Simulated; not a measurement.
# H4SeSn: rigid scan of one bond length from a Python script

How does the energy of H4SeSn change as one bond is stretched? A script is to give a rigid scan of one bond length; the system is H4SeSn. SMILES: [SeH][SnH3].

Computed with an electronic-structure code through its Python package. Level of theory: MP2/def2-TZVP.

## 1. The structure

Bond lengths: Se1–Sn2 2.565 Å, Se1–H3 1.622 Å, Sn2–H4 1.769 Å, Sn2–H5 1.760 Å, Sn2–H6 1.749 Å. Angles: Se1–Sn2–H4 105.5°, Se1–Sn2–H5 110.4°, Se1–Sn2–H6 109.3°, H4–Sn2–H5 110.2°, H4–Sn2–H6 111.5°, H5–Sn2–H6 109.9°, Sn2–Se1–H3 87.9°.

The script holds or builds the structure itself.

## 2. The code

scan_h4sesn.py reads:

```python
"""Stretching a bond of H4SeSn, the rest held rigid."""

import dft as az
from ase import Atoms
import numpy as np


def main() -> None:
    atoms = Atoms(["Se", "Sn", "H", "H", "H", "H"], positions=[
        [1.711, 1.0497, 0.1635],
        [-0.2668, -0.5661, -0.0776],
        [0.6327, 2.2567, 0.2771],
        [0.4527, -2.1691, -0.2809],
        [-1.2301, -0.1482, -1.4901],
        [-1.2573, -0.487, 1.3618],
    ])
    system = az.Crystal.molecule_from_ase(atoms)

    symbols = [site.symbol for site in system.cartesian_sites]
    start = np.array([site.position_ang for site in system.cartesian_sites])
    axis = (start[2] - start[0]) / np.linalg.norm(start[2] - start[0])
    moving = [2]
    lengths, energies = [1.428, 1.493, 1.558, 1.622, 1.687, 1.752, 1.817, 1.915], []
    for length in lengths:
        xyz = start.copy()
        xyz[moving] += (length - np.linalg.norm(start[2] - start[0])) * axis
        point = az.Crystal.molecule()
        for symbol, place in zip(symbols, xyz):
            point = point.atom(symbol, place.tolist())
        job = (
            point.calculation()
            .basis(gaussian="def2-TZVP")
            .correlation("MP2")
        )
        report = job.run(threads=1).report
        energies.append(report["free_energy_ev"])
        print(f"r = {length:6.3f} A  E = {energies[-1]:.5f} eV  <S^2> = {abs(report['mean_field']['state']['spin_squared']):.3f}")

    # quartic fit about the minimum
    fit = np.polynomial.Polynomial.fit(lengths, np.array(energies) - min(energies), 4).convert()
    roots = [r.real for r in fit.deriv().roots() if abs(r.imag) < 1e-9 and fit.deriv(2)(r.real) > 0]
    r_e = min(roots, key=lambda r: abs(r - lengths[int(np.argmin(energies))]))
    print(f"minimum of the fit at {r_e:.4f} A, force constant {fit.deriv(2)(r_e):.2f} eV/A^2")


if __name__ == "__main__":
    main()
```

## 3. What the engine is handed

The package turns the script's settings into the engine's input (first run):

```yaml
crystal:
  periodic: [false, false, false]
  atoms:
    - { symbol: Se, position_ang: [1.711, 1.0497, 0.1635] }
    - { symbol: Sn, position_ang: [-0.2668, -0.5661, -0.0776] }
    - { symbol: H, position_ang: [0.7619592242157305, 2.112013100595023, 0.2634824094677669] }
    - { symbol: H, position_ang: [0.4527, -2.1691, -0.2809] }
    - { symbol: H, position_ang: [-1.2301, -0.1482, -1.4901] }
    - { symbol: H, position_ang: [-1.2573, -0.487, 1.3618] }
basis:
  gaussian:
    orbitals: def2-TZVP
correlation:
  method: mp2
```

## 4. The run

On the command line:

```bash
$ python scan_h4sesn.py
```

Output:

```text
r =  1.428 A  E = -71188.33491 eV  <S^2> = 0.000
r =  1.493 A  E = -71188.33927 eV  <S^2> = 0.000
r =  1.558 A  E = -71188.25949 eV  <S^2> = 0.000
r =  1.622 A  E = -71188.12147 eV  <S^2> = 0.000
r =  1.687 A  E = -71187.93853 eV  <S^2> = 0.000
r =  1.752 A  E = -71187.72615 eV  <S^2> = 0.000
r =  1.817 A  E = -71187.49478 eV  <S^2> = 0.000
r =  1.915 A  E = -71187.12714 eV  <S^2> = 0.000
minimum of the fit at 1.4625 A, force constant 22.31 eV/A^2
```

Wall time 27 s (1 thread of Arm Neoverse V1, shared host); peak memory 0.32 GiB.

## 5. What changed from run to run

The engine's inputs for some of the other runs:

Run 3, against run 1:

```diff
@@ -6 +6 @@
-    - { symbol: H, position_ang: [0.7619592242157305, 2.112013100595023, 0.2634824094677669] }
+    - { symbol: H, position_ang: [0.6755619547115602, 2.2087222764195, 0.2725844495453647] }
```

Run 4, against run 1:

```diff
@@ -6 +6 @@
-    - { symbol: H, position_ang: [0.7619592242157305, 2.112013100595023, 0.2634824094677669] }
+    - { symbol: H, position_ang: [0.6330279143402764, 2.256332947594627, 0.27706545389125903] }
```

Run 7, against run 1:

```diff
@@ -6 +6 @@
-    - { symbol: H, position_ang: [0.7619592242157305, 2.112013100595023, 0.2634824094677669] }
+    - { symbol: H, position_ang: [0.5034320100840213, 2.4013967113313424, 0.29071851400765575] }
```

## 6. The runs side by side

The 8 runs, in the order started:

```
run  distance (Å)  energy from run 2 (eV)  iterations in all  CPU time (s)
  1          1.43                  0.0044                 14           3.2
  2          1.49                  0.0000                 14           3.2
  3          1.56                  0.0798                 14           3.1
  4          1.62                  0.2178                 14           3.2
  5          1.69                  0.4007                 14           3.3
  6          1.75                  0.6131                 14           3.2
  7          1.82                  0.8445                 14           3.3
  8          1.92                  1.2121                 18           3.5
```

## 7. What came out

| quantity | value |
| --- | --- |
| bond length at the fit's minimum | 1.4625 Å |
| runs compared | 8 |
| range of energy | 1.212 eV |
| lowest point, distance (Å) | 1.49 |

In words: The curve has its lowest point inside the range, at 1.49. The ends stand 0.00436 and 1.21 eV above it. The distance scanned is the script's pair 0, 2. What to keep in mind:
- The rest of the molecule is held rigid at a force-field or estimated start geometry, and the basis set is modest; single-reference methods fail as a bond breaks.
- def2 sets replace the cores of elements past krypton by effective core potentials.
- The orbitals are restricted, so S² is zero by construction.
- S² is that of the Hartree-Fock reference.
